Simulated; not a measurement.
# SnPbO2: the cell at several levels of theory, part 2 of 2

The system is SnPbO2 in the litharge host structure, a generated structure that needn't be the ground state.

Plane waves. Earlier steps stand in the parts before.

## 3. Relaxing with r2SCAN+rVV10

It starts from the cell of step 2.

Input file input.yaml:

```yaml
crystal:
  lattice:
    - [3.9173546487, 0.0, 0.0]
    - [0.0, 3.9173546487, 0.0]
    - [0.0, 0.0, 4.876670043]
  atoms:
    - { symbol: Pb, position: [0.0, 0.0, 0.2563072265] }
    - { symbol: Sn, position: [0.5, 0.5, 0.7720647863] }
    - { symbol: O, position: [0.5, 0.0, -0.0141860064] }
    - { symbol: O, position: [0.0, 0.5, -0.0141860064] }
kpoints:
  mp_grid: { grid: [6, 6, 6] }
hamiltonian:
  xc: r2scan
  dispersion: rvv10
scf:
  occupations: { method: fermi_dirac, width: 0.02 }
relax:
  f_tol: 0.005
  cell: {}
```

Run with:

```bash
dft run input.yaml --threads 4 --pin off --max-ram 6451MiB --backend cpu --events-out ev --progress --plain --runs-dir out
```

The program printed:

```text
Warning: RAYON_NUM_THREADS=4 ignored (pool sized by the plan → 4); use --threads N
Engine: dft, aarch64-unknown-linux-gnu
Pseudopotentials: kind: paw
Pseudopotential: Pb, paw, valence charge 14, recommended cutoff 500 eV (meta_gga), Pb.paw
Pseudopotential: Sn, paw, valence charge 14, recommended cutoff 500 eV (meta_gga), Sn.paw
Pseudopotential: O, paw, valence charge 6, recommended cutoff 500 eV (meta_gga), O.paw
Functional definition: r2SCAN+rVV10
  parameter k0 = 0.174
  parameter k1 = 0.065
  parameter a1 = 4.9479
  exchange = r2scan_x(k0 = k0, k1 = k1, a1 = a1)
  correlation = r2scan_c + rvv10(11.95, 0.0093)
Crystal: 4 atoms, lattice volume = 74.836 Å³
Basis set: ecut = 500 eV, 1897 PW (Γ), exchange–correlation on 128×128×160 points (64 copies of the dense FFT grid, shifted against one another)
Bands: 24, of which v1, the nominal top of the filled ones, is band 20 counted from 1 (19 counted from 0)
Symmetry: 8 space group operations
Space group: P4mm (ITA 99), of the structure as read, at distance tolerance 4.2e-5 Å
k-points: 40 of 216 (time reversal used)
Non-local potential: Pb, projectors of the file, l = 0: 2, l = 1: 2, l = 2: 2, l = 3: 2
Non-local potential: Sn, projectors of the file, l = 0: 2, l = 1: 2, l = 2: 2, l = 3: 2
Non-local potential: O, projectors of the file, l = 0: 2, l = 1: 2, l = 2: 1
PAW form: soft (Blöchl's): semilocal exchange-correlation on the pseudo side does not see the compensation charge
rVV10 density: all electrons in the spheres
PAW frozen core: Pb, regenerated for the run's functional (the file was generated under x = pbe(κ = 0.804, μ = 0.2195149727645171), c = pbe(β = 0.06672455060314922))
PAW frozen core: Sn, regenerated for the run's functional (the file was generated under x = pbe(κ = 0.804, μ = 0.2195149727645171), c = pbe(β = 0.06672455060314922))
PAW frozen core: O, regenerated for the run's functional (the file was generated under x = pbe(κ = 0.804, μ = 0.2195149727645171), c = pbe(β = 0.06672455060314922))
PAW one-centre angular grid: Pb, 590 points (default); XC on 160 Gauss nodes
PAW one-centre angular grid: Sn, 590 points (default); XC on 249 of its mesh's 2787 points in the sphere
PAW one-centre angular grid: O, 302 points (default); XC on 160 Gauss nodes
Initial density: superposition of atomic densities (neutral atoms: chi_scale 0, normalization atom), corrected by the library's trained network
Initial wavefunctions: pseudopotential atomic-orbital guess
Functional: x = r2scan, c = r2scan + rvv10(b = 11.95, C = 0.0093); τ floored in thin density (d = 2e-4 eV/Å³)
SCF iter   1: F=—  HF=-19090.937304 eV  |F-HF|=—  |Δ(HF+E_count)|=         —  Δρ=7.90e-3  dr2=3.71e-2  dr2_τ=9.38e-2  ethr=1.77e-3  ⟨swp⟩=6.3  Hψ=4820  notcnv=0
preconditioner: auto → Resta (q_TF=auto, 2.458 Å⁻¹)  ε∞=3.4  [insulator: Δε(μ)=0.819 eV  Ē_g=17.497 eV  σ=0.020 eV  W_gap=1.00  n_scr=18 (ndim 8)  ℏωp=27.1 eV  f_vac=0.021  D(μ)=0.00/eV (n_scr^D=0)  ε∞_Penn≈3.4]
SCF iter   2: F=—  HF=-19091.003663 eV  |F-HF|=—  |Δ(HF+E_count)|=   6.64e-2  Δρ=4.59e-3  dr2=9.69e-3  dr2_τ=6.29e-4  ethr=9.28e-5  ⟨swp⟩=2.6  Hψ=2095  notcnv=0
SCF iter   3: F=—  HF=-19091.003394 eV  |F-HF|=—  |Δ(HF+E_count)|=   2.68e-4  Δρ=7.41e-4  dr2=3.06e-4  dr2_τ=5.10e-5  ethr=2.42e-5  ⟨swp⟩=3.0  Hψ=1893  notcnv=0
SCF iter   4: F=—  HF=-19091.003495 eV  |F-HF|=—  |Δ(HF+E_count)|=   1.01e-4  Δρ=2.13e-4  dr2=2.97e-5  dr2_τ=2.95e-6  ethr=7.64e-7  ⟨swp⟩=3.0  Hψ=1774  notcnv=0
SCF iter   5: F=—  HF=-19091.003508 eV  |F-HF|=—  |Δ(HF+E_count)|=   1.25e-5  Δρ=1.20e-4  dr2=1.05e-5  dr2_τ=8.27e-7  ethr=7.42e-8  ⟨swp⟩=2.0  Hψ=1280  notcnv=0
SCF iter   6: F=—  HF=-19091.003507 eV  |F-HF|=—  |Δ(HF+E_count)|=   8.37e-7  Δρ=2.82e-5  dr2=6.39e-7  dr2_τ=7.72e-8  ethr=2.64e-8  ⟨swp⟩=2.0  Hψ=1488  notcnv=0
SCF iter   7: F=—  HF=-19091.003507 eV  |F-HF|=—  |Δ(HF+E_count)|=   1.16e-8  Δρ=1.04e-5  dr2=1.02e-7  dr2_τ=1.55e-9  ethr=2.50e-10  ⟨swp⟩=5.2  Hψ=3776  notcnv=0
SCF iter   8: F=-19091.003507 eV  HF=-19091.003507 eV  |F-HF|=1.02e-10  |Δ(HF+E_count)|=   1.72e-8  Δρ=1.81e-6  dr2=3.13e-9  dr2_τ=6.17e-11  ethr=2.50e-10  ⟨swp⟩=5.2  Hψ=3275  notcnv=0
SCF 1 converged in 8 iterations: F = -19091.003507 eV  dr2 = 3.13e-9
relax step   1: F+E_penalty+E_count = -19091.00350679 eV  Δ(F+E_penalty+E_count) = +0.000e0 eV  max|allowed force component| = 4.823e-1 eV/Å  Δτ_max = 0.0000 Å  P = -2.831 GPa  Ω = 74.836 Å³  (8 SCF iters, dr2 threshold 1.00e-7 eV, accepted)
Crystal: 4 atoms, lattice volume = 73.372 Å³
Basis set: ecut = 500 eV, 1829 PW (Γ), exchange–correlation on 128×128×160 points (64 copies of the dense FFT grid, shifted against one another)
rVV10 density: all electrons in the spheres
Initial density: handed on by an earlier stage of this run
Initial wavefunctions: those handed on with the density
iter 1 solved again at ethr=2.13e-5 eV; its pass at ethr=3.10e-3 eV (dr2=8.53e-3 eV) is discarded
SCF iter   1: F=—  HF=-19090.959319 eV  |F-HF|=—  |Δ(HF+E_count)|=         —  Δρ=3.49e-3  dr2=8.16e-3  dr2_τ=5.10e-2  ethr=2.13e-5  ⟨swp⟩=2.0  Hψ=6176  notcnv=0
preconditioner: auto → Resta (q_TF=auto, 2.466 Å⁻¹)  ε∞=3.4  [insulator: Δε(μ)=0.877 eV  Ē_g=17.685 eV  σ=0.020 eV  W_gap=1.00  n_scr=18 (ndim 8)  ℏωp=27.4 eV  f_vac=0.016  D(μ)=0.00/eV (n_scr^D=0)  ε∞_Penn≈3.4]
SCF iter   2: F=—  HF=-19091.018985 eV  |F-HF|=—  |Δ(HF+E_count)|=   5.97e-2  Δρ=2.29e-3  dr2=4.36e-3  dr2_τ=1.07e-4  ethr=2.04e-5  ⟨swp⟩=3.0  Hψ=1854  notcnv=0
SCF iter   3: F=—  HF=-19091.018569 eV  |F-HF|=—  |Δ(HF+E_count)|=   4.16e-4  Δρ=1.33e-3  dr2=1.19e-3  dr2_τ=1.65e-4  ethr=1.09e-5  ⟨swp⟩=2.0  Hψ=1720  notcnv=0
SCF iter   4: F=—  HF=-19091.018371 eV  |F-HF|=—  |Δ(HF+E_count)|=   1.98e-4  Δρ=4.82e-4  dr2=1.50e-4  dr2_τ=2.14e-5  ethr=2.97e-6  ⟨swp⟩=2.0  Hψ=1433  notcnv=0
SCF iter   5: F=—  HF=-19091.018365 eV  |F-HF|=—  |Δ(HF+E_count)|=   5.58e-6  Δρ=2.47e-4  dr2=3.64e-5  dr2_τ=2.21e-6  ethr=3.75e-7  ⟨swp⟩=2.0  Hψ=1559  notcnv=0
SCF iter   6: F=—  HF=-19091.018365 eV  |F-HF|=—  |Δ(HF+E_count)|=   3.44e-7  Δρ=3.24e-5  dr2=8.95e-7  dr2_τ=3.39e-8  ethr=9.09e-8  ⟨swp⟩=2.0  Hψ=1461  notcnv=0
SCF iter   7: F=-19091.018365 eV  HF=-19091.018365 eV  |F-HF|=1.02e-8  |Δ(HF+E_count)|=   2.44e-7  Δρ=1.16e-5  dr2=9.15e-8  dr2_τ=4.39e-9  ethr=1.00e-9  ⟨swp⟩=5.2  Hψ=3704  notcnv=0
SCF 2 converged in 7 iterations: F = -19091.018365 eV  dr2 = 9.15e-8
relax step   2: F+E_penalty+E_count = -19091.01836521 eV  Δ(F+E_penalty+E_count) = -1.486e-2 eV  max|allowed force component| = 4.334e-1 eV/Å  Δτ_max = 0.0342 Å  P = +0.986 GPa  Ω = 73.372 Å³  energy of the carried Pulay correction = +3.671e-4 eV  (7 SCF iters, dr2 threshold 4.00e-7 eV, accepted)
Crystal: 4 atoms, lattice volume = 72.580 Å³
Basis set: ecut = 500 eV, 1805 PW (Γ), exchange–correlation on 128×128×160 points (64 copies of the dense FFT grid, shifted against one another)
rVV10 density: all electrons in the spheres
iter 1 solved again at ethr=1.12e-5 eV; its pass at ethr=3.10e-3 eV (dr2=4.48e-3 eV) is discarded
SCF iter   1: F=—  HF=-19090.996249 eV  |F-HF|=—  |Δ(HF+E_count)|=         —  Δρ=3.07e-3  dr2=4.48e-3  dr2_τ=4.00e-2  ethr=1.12e-5  ⟨swp⟩=2.0  Hψ=5865  notcnv=0
preconditioner: auto → Resta (q_TF=auto, 2.470 Å⁻¹)  ε∞=3.4  [insulator: Δε(μ)=0.651 eV  Ē_g=17.636 eV  σ=0.020 eV  W_gap=1.00  n_scr=18 (ndim 8)  ℏωp=27.6 eV  f_vac=0.017  D(μ)=0.00/eV (n_scr^D=0)  ε∞_Penn≈3.4]
SCF iter   2: F=—  HF=-19091.025385 eV  |F-HF|=—  |Δ(HF+E_count)|=   2.91e-2  Δρ=1.46e-3  dr2=9.57e-4  dr2_τ=4.84e-5  ethr=1.12e-5  ⟨swp⟩=3.0  Hψ=2085  notcnv=0
SCF iter   3: F=—  HF=-19091.025356 eV  |F-HF|=—  |Δ(HF+E_count)|=   2.83e-5  Δρ=4.83e-4  dr2=1.25e-4  dr2_τ=9.41e-6  ethr=2.39e-6  ⟨swp⟩=2.4  Hψ=1778  notcnv=0
SCF iter   4: F=—  HF=-19091.025382 eV  |F-HF|=—  |Δ(HF+E_count)|=   2.62e-5  Δρ=1.84e-4  dr2=2.28e-5  dr2_τ=2.57e-6  ethr=3.14e-7  ⟨swp⟩=2.8  Hψ=1681  notcnv=0
SCF iter   5: F=—  HF=-19091.025380 eV  |F-HF|=—  |Δ(HF+E_count)|=   2.04e-6  Δρ=7.40e-5  dr2=2.76e-6  dr2_τ=4.34e-7  ethr=5.69e-8  ⟨swp⟩=2.0  Hψ=1541  notcnv=0
SCF iter   6: F=-19091.025380 eV  HF=-19091.025380 eV  |F-HF|=2.00e-8  |Δ(HF+E_count)|=   6.91e-9  Δρ=1.66e-5  dr2=1.81e-7  dr2_τ=7.41e-9  ethr=1.00e-9  ⟨swp⟩=4.0  Hψ=4166  notcnv=0
SCF 3 converged in 6 iterations: F = -19091.025380 eV  dr2 = 1.81e-7
relax step   3: F+E_penalty+E_count = -19091.02538042 eV  Δ(F+E_penalty+E_count) = -7.015e-3 eV  max|allowed force component| = 1.368e-1 eV/Å  Δτ_max = 0.0337 Å  P = +0.218 GPa  Ω = 72.580 Å³  energy of the carried Pulay correction = +5.688e-4 eV  (6 SCF iters, dr2 threshold 4.00e-7 eV, accepted)
Crystal: 4 atoms, lattice volume = 73.393 Å³
rVV10 density: all electrons in the spheres
iter 1 solved again at ethr=2.77e-6 eV; its pass at ethr=3.10e-3 eV (dr2=1.11e-3 eV) is discarded
SCF iter   1: F=—  HF=-19091.017417 eV  |F-HF|=—  |Δ(HF+E_count)|=         —  Δρ=1.24e-3  dr2=1.10e-3  dr2_τ=7.23e-3  ethr=2.77e-6  ⟨swp⟩=2.0  Hψ=6019  notcnv=0
preconditioner: auto → Resta (q_TF=auto, 2.466 Å⁻¹)  ε∞=3.4  [insulator: Δε(μ)=0.761 eV  Ē_g=17.615 eV  σ=0.020 eV  W_gap=1.00  n_scr=18 (ndim 8)  ℏωp=27.4 eV  f_vac=0.019  D(μ)=0.00/eV (n_scr^D=0)  ε∞_Penn≈3.4]
SCF iter   2: F=—  HF=-19091.026514 eV  |F-HF|=—  |Δ(HF+E_count)|=   9.10e-3  Δρ=5.49e-4  dr2=1.61e-4  dr2_τ=1.26e-5  ethr=2.76e-6  ⟨swp⟩=2.0  Hψ=1921  notcnv=0
SCF iter   3: F=—  HF=-19091.026514 eV  |F-HF|=—  |Δ(HF+E_count)|=   5.16e-7  Δρ=3.01e-4  dr2=4.10e-5  dr2_τ=4.32e-6  ethr=4.03e-7  ⟨swp⟩=2.1  Hψ=1297  notcnv=0
SCF iter   4: F=—  HF=-19091.026524 eV  |F-HF|=—  |Δ(HF+E_count)|=   9.76e-6  Δρ=9.82e-5  dr2=6.17e-6  dr2_τ=7.29e-7  ethr=1.03e-7  ⟨swp⟩=2.0  Hψ=1411  notcnv=0
SCF iter   5: F=-19091.026526 eV  HF=-19091.026526 eV  |F-HF|=8.66e-8  |Δ(HF+E_count)|=   2.62e-6  Δρ=2.21e-5  dr2=3.99e-7  dr2_τ=1.08e-8  ethr=1.00e-9  ⟨swp⟩=4.0  Hψ=4630  notcnv=0
SCF 4 converged in 5 iterations: F = -19091.026526 eV  dr2 = 3.99e-7
relax step   4: F+E_penalty+E_count = -19091.02652639 eV  Δ(F+E_penalty+E_count) = -1.146e-3 eV  max|allowed force component| = 3.863e-2 eV/Å  Δτ_max = 0.0128 Å  P = -0.106 GPa  Ω = 73.393 Å³  energy of the carried Pulay correction = +3.618e-4 eV  (5 SCF iters, dr2 threshold 4.00e-7 eV, accepted)
Crystal: 4 atoms, lattice volume = 73.344 Å³
rVV10 density: all electrons in the spheres
iter 1 solved again at ethr=2.48e-8 eV; its pass at ethr=3.10e-3 eV (dr2=9.93e-6 eV) is discarded
SCF iter   1: F=—  HF=-19091.026590 eV  |F-HF|=—  |Δ(HF+E_count)|=         —  Δρ=1.13e-4  dr2=9.12e-6  dr2_τ=6.86e-5  ethr=2.48e-8  ⟨swp⟩=3.0  Hψ=5750  notcnv=0
preconditioner: auto → Resta (q_TF=auto, 2.466 Å⁻¹)  ε∞=3.4  [insulator: Δε(μ)=0.750 eV  Ē_g=17.620 eV  σ=0.020 eV  W_gap=1.00  n_scr=18 (ndim 8)  ℏωp=27.4 eV  f_vac=0.019  D(μ)=0.00/eV (n_scr^D=0)  ε∞_Penn≈3.4]
SCF iter   2: F=—  HF=-19091.026626 eV  |F-HF|=—  |Δ(HF+E_count)|=   3.65e-5  Δρ=5.31e-5  dr2=2.24e-6  dr2_τ=7.66e-8  ethr=2.28e-8  ⟨swp⟩=2.0  Hψ=1575  notcnv=0
SCF iter   3: F=—  HF=-19091.026626 eV  |F-HF|=—  |Δ(HF+E_count)|=   1.28e-7  Δρ=1.72e-5  dr2=2.34e-7  dr2_τ=1.75e-8  ethr=5.60e-9  ⟨swp⟩=2.0  Hψ=1246  notcnv=0
SCF iter   4: F=—  HF=-19091.026626 eV  |F-HF|=—  |Δ(HF+E_count)|=   3.24e-8  Δρ=1.37e-5  dr2=1.21e-7  dr2_τ=1.72e-8  ethr=2.33e-10  ⟨swp⟩=5.9  Hψ=3895  notcnv=0
SCF iter   5: F=-19091.026626 eV  HF=-19091.026626 eV  |F-HF|=7.68e-10  |Δ(HF+E_count)|=   1.87e-8  Δρ=3.42e-6  dr2=8.01e-9  dr2_τ=4.31e-10  ethr=2.33e-10  ⟨swp⟩=5.0  Hψ=3357  notcnv=0
SCF 5 converged in 5 iterations: F = -19091.026626 eV  dr2 = 8.01e-9
relax step   5: F+E_penalty+E_count = -19091.02662638 eV  Δ(F+E_penalty+E_count) = -9.999e-5 eV  max|allowed force component| = 1.627e-2 eV/Å  Δτ_max = 0.0009 Å  P = -0.022 GPa  Ω = 73.344 Å³  energy of the carried Pulay correction = +3.743e-4 eV  (5 SCF iters, dr2 threshold 9.32e-8 eV, accepted)
Crystal: 4 atoms, lattice volume = 73.284 Å³
rVV10 density: all electrons in the spheres
iter 1 solved again at ethr=2.41e-8 eV; its pass at ethr=3.10e-3 eV (dr2=9.62e-6 eV) is discarded
SCF iter   1: F=—  HF=-19091.026571 eV  |F-HF|=—  |Δ(HF+E_count)|=         —  Δρ=1.16e-4  dr2=1.04e-5  dr2_τ=1.74e-4  ethr=2.41e-8  ⟨swp⟩=2.9  Hψ=5657  notcnv=0
preconditioner: auto → Resta (q_TF=auto, 2.466 Å⁻¹)  ε∞=3.4  [insulator: Δε(μ)=0.744 eV  Ē_g=17.621 eV  σ=0.020 eV  W_gap=1.00  n_scr=18 (ndim 8)  ℏωp=27.4 eV  f_vac=0.019  D(μ)=0.00/eV (n_scr^D=0)  ε∞_Penn≈3.4]
SCF iter   2: F=—  HF=-19091.026671 eV  |F-HF|=—  |Δ(HF+E_count)|=   9.99e-5  Δρ=5.56e-5  dr2=2.31e-6  dr2_τ=9.73e-8  ethr=2.41e-8  ⟨swp⟩=2.4  Hψ=1575  notcnv=0
SCF iter   3: F=—  HF=-19091.026671 eV  |F-HF|=—  |Δ(HF+E_count)|=   6.78e-8  Δρ=2.43e-5  dr2=3.77e-7  dr2_τ=3.30e-8  ethr=5.77e-9  ⟨swp⟩=2.5  Hψ=1354  notcnv=0
SCF iter   4: F=—  HF=-19091.026671 eV  |F-HF|=—  |Δ(HF+E_count)|=   6.91e-8  Δρ=1.32e-5  dr2=1.02e-7  dr2_τ=1.84e-8  ethr=9.42e-10  ⟨swp⟩=2.0  Hψ=1513  notcnv=0
SCF iter   5: F=-19091.026671 eV  HF=-19091.026671 eV  |F-HF|=1.05e-9  |Δ(HF+E_count)|=   6.00e-9  Δρ=4.02e-6  dr2=1.39e-8  dr2_τ=7.41e-10  ethr=4.14e-11  ⟨swp⟩=4.0  Hψ=4303  notcnv=0
SCF 6 converged in 5 iterations: F = -19091.026671 eV  dr2 = 1.39e-8
relax step   6: F+E_penalty+E_count = -19091.02667125 eV  Δ(F+E_penalty+E_count) = -4.488e-5 eV  max|allowed force component| = 1.151e-3 eV/Å  Δτ_max = 0.0017 Å  P = +0.004 GPa  Ω = 73.284 Å³  energy of the carried Pulay correction = +3.894e-4 eV  (5 SCF iters, dr2 threshold 1.65e-8 eV, accepted)
rVV10 density: all electrons in the spheres
Initial wavefunctions: pseudopotential atomic-orbital guess (no wavefunctions were taken with the density)
iter 1 solved again at ethr=1.34e-7 eV; its pass at ethr=3.10e-3 eV (dr2=5.35e-5 eV) is discarded
SCF iter   1: F=—  HF=-19091.026239 eV  |F-HF|=—  |Δ(HF+E_count)|=         —  Δρ=5.64e-5  dr2=2.28e-7  dr2_τ=8.84e-7  ethr=1.34e-7  ⟨swp⟩=3.2  Hψ=7557  notcnv=0
SCF iter   2: F=—  HF=-19091.026241 eV  |F-HF|=—  |Δ(HF+E_count)|=   1.52e-6  Δρ=2.92e-5  dr2=5.95e-8  dr2_τ=1.17e-7  ethr=5.69e-10  ⟨swp⟩=2.4  Hψ=1791  notcnv=0
SCF iter   3: F=—  HF=-19091.026241 eV  |F-HF|=—  |Δ(HF+E_count)|=   2.85e-7  Δρ=1.29e-6  dr2=6.10e-10  dr2_τ=1.29e-10  ethr=1.49e-10  ⟨swp⟩=2.0  Hψ=1560  notcnv=0
SCF iter   4: F=—  HF=-19091.026241 eV  |F-HF|=—  |Δ(HF+E_count)|=  6.08e-10  Δρ=3.35e-7  dr2=8.44e-11  dr2_τ=7.46e-12  ethr=1.00e-12  ⟨swp⟩=6.3  Hψ=4170  notcnv=0
SCF iter   5: F=—  HF=-19091.026241 eV  |F-HF|=—  |Δ(HF+E_count)|=  8.00e-11  Δρ=2.58e-7  dr2=4.28e-11  dr2_τ=5.34e-12  ethr=1.00e-12  ⟨swp⟩=5.7  Hψ=3716  notcnv=0
SCF iter   6: F=-19091.026241 eV  HF=-19091.026241 eV  |F-HF|=3.64e-12  |Δ(HF+E_count)|=  7.28e-12  Δρ=1.02e-7  dr2=6.16e-12  dr2_τ=7.05e-13  ethr=1.00e-12  ⟨swp⟩=5.2  Hψ=3434  notcnv=0
SCF 7 converged in 6 iterations: F = -19091.026241 eV  dr2 = 6.16e-12
relax step   7: F+E_penalty+E_count = -19091.02624097 eV  Δ(F+E_penalty+E_count) = +4.303e-4 eV  max|allowed force component| = 1.397e-3 eV/Å  Δτ_max = 0.0000 Å  P = +0.009 GPa  Ω = 73.284 Å³  stress off target by 1.14e-2 GPa  SCF on the basis re-selected at this cell (its energy is not comparable with the rows above)  (6 SCF iters)
basis re-selected at this cell: Δ(F+E_penalty+E_count) = +4.303e-4 eV, ΔP = +0.004 GPa vs the last step (what re-selecting the basis moved, of the pressure what is left beyond the Pulay correction that the steps carried, after the strain that the cell walked since its last selection, with what the two solves' SCF thresholds leave and, on support functions, any second-order correction that the steps lacked; it is no measure of the basis error at this ecutwfc). This SCF's stress stands 1.14e-2 GPa from its target on what of the cell is left free (relax.cell.stress_tol is 5.00e-2 GPa) and its largest allowed force component is 1.40e-3 eV/Å (relax.f_tol is 5.00e-3 eV/Å): within both
SCF converged after 6 iterations
Free energy (F): -19091.026241 eV
Harris-Foulkes:  -19091.026241 eV  (|F-HF|=3.64e-12)
Internal energy: -19091.026241 eV  (E = F + TS)
E sigma→0 (E₀):  -19091.026241 eV
Fermi energy:    9.750898 eV
--- Per-component energies (eV) ---
  E_band       = -163.119517
  E_kinetic    = 827.788254
  E_local      = -2854.950808  (includes V_loc(G=0)·N_el)
  E_nonlocal   = 414.583965
  E_hartree    = 1331.064507
  E_xc         = -723.756573
  E_vxc        = -459.236767  (∫ρ·V_xc dr)
  E_paw        = -14914.952769  (= ΣΔE_a)
  E_vpaw       = -783.783124  (= ΣTr[D̂ρ^β])
  E_aug_tail   = 0.001525  (compensation charges beyond the density's cutoff)
  E_vtau       = 30.348347  (kinetic-family band-sum trace: ∫τ·v_τ [+ j·A + Jᵃ·Aᵃ] dr)
  E_ewald      = -3172.441283
  E_core_change = 1.636940  (= ΣΔE_core)
  E_smearing   = -0.000000  (= −TS)
  E_closure    = 0.000000  (closes the sum)
  Σ components = -19091.026241   (vs F -19091.026241, Δ=0.00e0)
--- Forces (eV/Å), atoms counted from 1 ---
  atom   1  Pb     0.00000000     0.00000000     0.00139897
  atom   2  Sn     0.00000000     0.00000000    -0.00098117
  atom   3  O     -0.00000000     0.00000000    -0.00020446
  atom   4  O      0.00000000    -0.00000000    -0.00020446
  max |Σ_I F_I| component: 8.87e-6 eV/Å
--- Stress (GPa, compression-positive) ---
        0.007638       0.000000      -0.000000
        0.000000       0.007638       0.000000
       -0.000000       0.000000       0.011421
  P = ⅓ Tr σ = 0.0089 GPa (0.089 kbar)
--- Relaxed structure (6 steps of the walk, 6 accepted, 1 SCFs on fresh bases) ---
  F+E_penalty+E_count = -19091.02624097 eV   max|allowed force component| = 1.397e-3 eV/Å   (the final SCF, on the basis selected at the relaxed cell)
  cell:  # Å, volume = 73.2843 Å³
    - [3.8682734985302827, 8.95159303432212e-35, -8.318647617038434e-19]
    - [8.95159303432212e-35, 3.8682734985302827, 4.923376168877166e-33]
    - [-1.0355789370703804e-18, 6.129054738802154e-33, 4.897525903833455]
  atoms:
    - { symbol: Pb, position: [-4.838902418998124e-19, 7.374606528258961e-35, 0.2543065903826001] }
    - { symbol: Sn, position: [0.5, 0.5, 0.7752054720244214] }
    - { symbol: O, position: [0.5, -8.112067181084838e-34, -0.014756031203510833] }
    - { symbol: O, position: [-1.3787086900052308e-19, 0.5, -0.014756031203510833] }
```

Wall time 38 s (4 threads of Arm Neoverse V1, shared host); peak memory 0.57 GiB.

Ionic steps:

| step | energy change (meV/atom) | largest force (eV/Å) | pressure (GPa) | volume (Å³/atom) |
| --- | --- | --- | --- | --- |
| 1 | 0.0 | 0.4823 | -2.83 | 18.709 |
| 2 | -3.7 | 0.4334 | 0.99 | 18.343 |
| 3 | -5.5 | 0.1368 | 0.22 | 18.145 |
| 4 | -5.8 | 0.0386 | -0.11 | 18.348 |
| 5 | -5.8 | 0.0163 | -0.02 | 18.336 |
| 6 | -5.8 | 0.0012 | 0.00 | 18.321 |
| 7 | -5.7 | 0.0014 | 0.01 | 18.321 |

Step 7 solves the same cell on a plane-wave basis chosen anew, so the energy can jump there without a move.

The table lists every geometry solved, with passes on a fresh basis, whose energies don't compare exactly with the rows above.

```
                       before   after   change
                a (Å)   3.917   3.868  -1.25 %
                c (Å)   4.877   4.898  +0.43 %
     volume (Å³/atom)  18.709  18.321  -2.07 %
shortest distance (Å)   2.219   2.191  -1.27 %
          space group    P4mm    P4mm     same
```

## 4. The cells side by side

The summary covers parts 1 to 2.

| level | a (Å) | c (Å) | volume (Å³/atom) | space group | SCF geometries |
| --- | --- | --- | --- | --- | --- |
| PBE-D3(BJ) | 3.917 | 4.877 | 18.709 | P4mm | 10 |
| r2SCAN+rVV10 | 3.868 | 4.898 | 18.321 | P4mm | 7 |

What this shows: The first relaxation changed the volume by +2.3 % from the start. r2SCAN+rVV10 gives the smallest cell and PBE-D3(BJ) the largest; they differ by 2.1 % in volume, a mean of 0.7 % in length.
